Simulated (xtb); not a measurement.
# GFN0-xTB run of SnCNCl2 (SMILES N#[C][Sn]([Cl])[Cl])

Aim: the vertical doublet–quartet gap of SnCNCl2 at GFN0-xTB, from 2 runs. 

Program for the calculation: xtb 6.7.1.

17 further runs of the same task are left out: 17 set aside as unsound or not needed.

### 1 The structure to begin with

SnCNCl2 has 5 atoms, charge 0, and is taken as a doublet. SMILES: `N#[C][Sn]([Cl])[Cl]`. The coordinates come from a PBE0-D4/def2-TZVP relaxation.

Bond lengths: N1–C2 1.153 Å, C2–Sn3 2.124 Å, Sn3–Cl4 2.318 Å, Sn3–Cl5 2.318 Å. Angles: N1–C2–Sn3 174.0°, C2–Sn3–Cl4 105.7°, C2–Sn3–Cl5 105.7°, Cl4–Sn3–Cl5 108.9°.

### 2 Energy and forces at GFN0-xTB

.CHRG

```
0
```

.UHF

```
1
```

struc.tmol

```
$coord
     -3.701973478142      0.277033849870     -2.938524123793  n
     -1.965504142223      0.408747760757     -1.627621111140  c
      1.233046296318      1.062215054652      0.709025241960  sn
      0.114139457927     -0.405724198957      4.681796473760  cl
      4.414211254513     -1.481545281707     -0.902911142346  cl
$end
```

On the command line:

```sh
$ xtb struc.tmol --json --gfn 0 --grad -P 1 | tee out.txt
```

The log of the run:

```text
* xtb version 6.7.1
[...]
          :  # basis functions                  38          :
[...]
          :  # electrons                        27          :
[...]
 Zeroth order Hamiltonian       ...        0 min,  0.000 sec ( 17.765%)
[...]
         ::                     SUMMARY                     ::
         :::::::::::::::::::::::::::::::::::::::::::::::::::::
         :: total energy             -15.977070928585 Eh    ::
         :: gradient norm              0.043052807101 Eh/a0 ::
         :: HOMO-LUMO gap              3.294239179717 eV    ::
         ::.................................................::
         :: H0 energy                -15.982934447311 Eh    ::
         :: repulsion energy           0.104025412493 Eh    ::
         :: electrostat energy        -0.085555351242 Eh    ::
         :: -> Gsolv                   0.000000000000 Eh    ::
         ::    -> Gsasa                0.000000000000 Eh    ::
         ::    -> Gshift               0.000000000000 Eh    ::
         :: dispersion energy         -0.001738367878 Eh    ::
         :: short-range corr.         -0.010868174647 Eh    ::
         :: add. restraining           0.000000000000 Eh    ::
         :: total charge               0.000000000000 e     ::
         :::::::::::::::::::::::::::::::::::::::::::::::::::::
[...]
        14        1.0000           -0.3889723             -10.5845 (HOMO)
        15                         -0.2679112              -7.2902 (LUMO)
[...]
     #   Z          covCN         q      C6AA      α(0)
     1   7          0.914    -0.515    33.158     8.333
     2   6          1.795     0.268    25.480     8.148
     3  50          2.504     0.610   376.124    38.607
     4  17          0.808    -0.182   102.756    15.495
     5  17          0.808    -0.182   102.756    15.495
[...]
     #   Z sym  total        # sym  WBO       # sym  WBO       # sym  WBO
 ---------------------------------------------------------------------------
     1   7      2.968 --     2      2.801
     2   6      3.753 --     1      2.801     3      0.746     5      0.103
                             4      0.103
     3  50      2.938 --     5      1.060     4      1.060     2      0.746
     4  17      1.358 --     3      1.060     5      0.148     2      0.103
     5  17      1.358 --     3      1.060     4      0.148     2      0.103
 ---------------------------------------------------------------------------
[...]
          | TOTAL ENERGY              -15.977070928585 Eh   |
          | GRADIENT NORM               0.043052807101 Eh/α |
          | HOMO-LUMO GAP               3.294239179717 eV   |
           -------------------------------------------------
[...]
```

Standard error:

```text
normal termination of xtb
```

Wall time 0.03 s (1 thread of Arm Neoverse N1, shared host).

### 3 The quartet

start.xyz

```xyz
5
start
N     -1.95900000     0.14660000    -1.55500000
C     -1.04010000     0.21630000    -0.86130000
Sn     0.65250000     0.56210000     0.37520000
Cl     0.06040000    -0.21470000     2.47750000
Cl     2.33590000    -0.78400000    -0.47780000
```

On the command line:

```sh
$ xtb start.xyz --json --gfn0 --grad --chrg 0 --uhf 3 | tee run.log
```

The log of the run:

```text
* xtb version 6.7.1
[...]
[WARNING] Please study the warnings concerning your input carefully
-1- prog_main_parseArguments: The use of '--gfn0' is discouraged, please use '--gfn 0' next time
########################################################################
[...]
          :  # basis functions                  38          :
[...]
          :  # electrons                        27          :
[...]
 Zeroth order Hamiltonian       ...        0 min,  0.000 sec ( 16.761%)
[...]
         ::                     SUMMARY                     ::
         :::::::::::::::::::::::::::::::::::::::::::::::::::::
         :: total energy             -15.796733060082 Eh    ::
         :: gradient norm              0.231643582183 Eh/a0 ::
         :: HOMO-LUMO gap              0.006448309866 eV    ::
         ::.................................................::
         :: H0 energy                -15.802596578811 Eh    ::
         :: repulsion energy           0.104025412496 Eh    ::
         :: electrostat energy        -0.085555351242 Eh    ::
         :: -> Gsolv                   0.000000000000 Eh    ::
         ::    -> Gsasa                0.000000000000 Eh    ::
         ::    -> Gshift               0.000000000000 Eh    ::
         :: dispersion energy         -0.001738367878 Eh    ::
         :: short-range corr.         -0.010868174647 Eh    ::
         :: add. restraining           0.000000000000 Eh    ::
         :: total charge               0.000000000000 e     ::
         :::::::::::::::::::::::::::::::::::::::::::::::::::::
[...]
        15        0.5311           -0.2679112              -7.2902 (HOMO)
        16        0.4689           -0.2676743              -7.2838 (LUMO)
[...]
     #   Z          covCN         q      C6AA      α(0)
     1   7          0.914    -0.515    33.158     8.333
     2   6          1.795     0.268    25.480     8.148
     3  50          2.504     0.610   376.124    38.607
     4  17          0.808    -0.182   102.756    15.495
     5  17          0.808    -0.182   102.756    15.495
[...]
     #   Z sym  total        # sym  WBO       # sym  WBO       # sym  WBO
 ---------------------------------------------------------------------------
     1   7      2.347 --     2      2.217
     2   6      3.243 --     1      2.217     3      0.860
     3  50      2.889 --     5      0.987     4      0.987     2      0.860
     4  17      1.332 --     3      0.987     5      0.225
     5  17      1.332 --     3      0.987     4      0.225
 ---------------------------------------------------------------------------
[...]
          | TOTAL ENERGY              -15.796733060082 Eh   |
          | GRADIENT NORM               0.231643582183 Eh/α |
          | HOMO-LUMO GAP               0.006448309866 eV   |
           -------------------------------------------------
[...]
```

Standard error:

```text
normal termination of xtb
```

Run time: 0.03 s. Hardware: 1 thread of Arm Neoverse N1, shared host.

### 4 What came out

At GFN0-xTB:

```
                                        quantity         value
                           doublet: total energy  -15.97707 Eh
                          doublet: dipole moment        4.55 D
            doublet: HOMO energy (partly filled)     -10.58 eV
                            doublet: LUMO energy      -7.29 eV
                      doublet: dispersion energy  -4.56 kJ/mol
               doublet: largest force on an atom    1.618 eV/Å
         doublet: mean polarisability (D4 model)    86.1 bohr³
                           quartet: total energy  -15.79673 Eh
                          quartet: dipole moment       16.18 D
            quartet: HOMO energy (partly filled)      -7.29 eV
                            quartet: LUMO energy      -7.28 eV
                      quartet: dispersion energy  -4.56 kJ/mol
               quartet: largest force on an atom    8.354 eV/Å
         quartet: mean polarisability (D4 model)    86.1 bohr³
vertical energy of the quartet above the doublet      4.907 eV
```

What this shows: The method runs without spin polarisation, so open shells lack the exchange term that lowers high spin: such gaps come out too high and can have the wrong sign. The largest force (doublet) is 1.62 eV/Å: the shape isn't a stationary point for this species at this level. At this shape the quartet lies 4.91 eV (113 kcal/mol) above the doublet.
